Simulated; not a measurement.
**YIr2Si2 (ThCr2Si2 type): bands and what follows from them**

What do the bands of YIr2Si2 (ThCr2Si2 type) imply? The runs give the Fermi surface.

Computed with an electronic-structure code (DFT PBE with spin–orbit coupling, plane waves, PAW, unless a step's input says otherwise).

1 further run of the same task is left out (set aside as unsound or not needed).

### Step 1. The system as given

It takes space group I4/mmm (No. 139, tetragonal). The conventional cell has a = 4.052 Å, b = 4.052 Å, c = 9.893 Å, α = 90.00°, β = 90.00°, γ = 90.00°. Y (site symmetry 4/mmm) has 8 Si at 3.10 Å and 8 Ir at 3.20 Å as nearest neighbours. Around Ir (site symmetry -4m2) lie 4 Si at 2.40 Å. Around Si (site symmetry 4mm) lie 1 Si at 2.39 Å and 4 Ir at 2.40 Å and 4 Y at 3.10 Å.

Structure file:

```
CELL_PARAMETERS angstrom
-2.02622 2.02622 4.94655
2.02622 -2.02622 4.94655
2.02622 2.02622 -4.94655
ATOMIC_POSITIONS crystal
Y 0.00000 0.00000 0.00000
Ir 0.75000 0.25000 0.50000
Ir 0.25000 0.75000 0.50000
Si 0.37921 0.37921 0.00000
Si 0.62079 0.62079 0.00000
```

Origin of the cell: volume kept, shape and atoms relaxed. An earlier run on this cell at PBE, without spin–orbit coupling gave 4.14 GPa at 16.247 Å³/atom (10×10×10 mesh), a metal on this mesh. The cell is compressed at this level.

### Step 2. Spin-orbit coupling: bands, spin texture, Fermi surface

The input, input.yaml:

```yaml
crystal:
  lattice:
    - [-2.026218862, 2.026218862, 4.9465507189]
    - [2.026218862, -2.026218862, 4.9465507189]
    - [2.026218862, 2.026218862, -4.9465507189]
  atoms:
    - { symbol: "Y", position: [0.0, 0.0, 0.0] }
    - { symbol: Ir, position: [0.75, 0.25, 0.5] }
    - { symbol: Ir, position: [0.25, 0.75, 0.5] }
    - { symbol: Si, position: [0.3792062928, 0.3792062928, 0.0] }
    - { symbol: Si, position: [0.6207937072, 0.6207937072, 0.0] }
basis:
  ecutwfc: 420
  ecutrho_ratio: 4
kpoints:
  mp_grid: { grid: [10, 10, 10] }
  band_path:
    path:
      - [[0.0, 0.0, 0.0], [0.0, 0.0, 0.5], [0.25, 0.25, 0.25], [0.0, 0.5, 0.0], [0.0, 0.0, 0.0], [0.5, 0.5, -0.5], [0.29194766, 0.70805234, -0.29194766]]
      - [[-0.29194766, 0.29194766, 0.29194766], [0.0, 0.0, 0.0]]
      - [[0.0, 0.0, 0.5], [-0.08389533, 0.08389533, 0.5]]
      - [[0.5, 0.5, -0.08389533], [0.5, 0.5, -0.5]]
    npoints: 10
hamiltonian:
  xc: pbe
scf:
  occupations: { method: gaussian, width: 0.05 }
output:
  forces: true
  stress: true
  eigenvalues: true
  populations: true
  eigenstates:
    nscf_kmesh: { grid: [12, 12, 12] }
    de_dk: true
    e_range: [-2.5, 2.5]
  write_density: true
  write_potential: true
  elf: true
  volumetric_format: npy
magnetization:
  noncollinear: true
  spin_orbit: true
```

Started as:

```console
dft run input.yaml --threads 8 --pin off --max-ram 15360MiB --backend cpu --events-out ev --progress --plain --runs-dir out
```

What does the calculation give? Wanted: gap; Fermi-surface area, spins summed; resistivity × mean free path, xx and zz.

As calculated:

| quantity | value |
| --- | --- |
| gap | none (metal) |
| Fermi-surface area, spins summed | 19.28 Å⁻² |
| resistivity × mean free path, xx and zz | 2.09, 1.07 × 10⁻¹⁵ Ω m² |

In words: Bands cross the Fermi level, so it is a metal at this level. On the fine mesh the Fermi surface has sheets from 4 bands.

Wall-clock times with 5 atoms in the input: PBE fixed-volume relaxation, 6.5 s; PBE single point with spin-orbit coupling, 36 s. They ran on 8 threads of Intel Xeon Platinum 8488C (Sapphire Rapids). The times give a sense of scale, and aren't a controlled comparison. The hosts were shared, and the program was a development build.
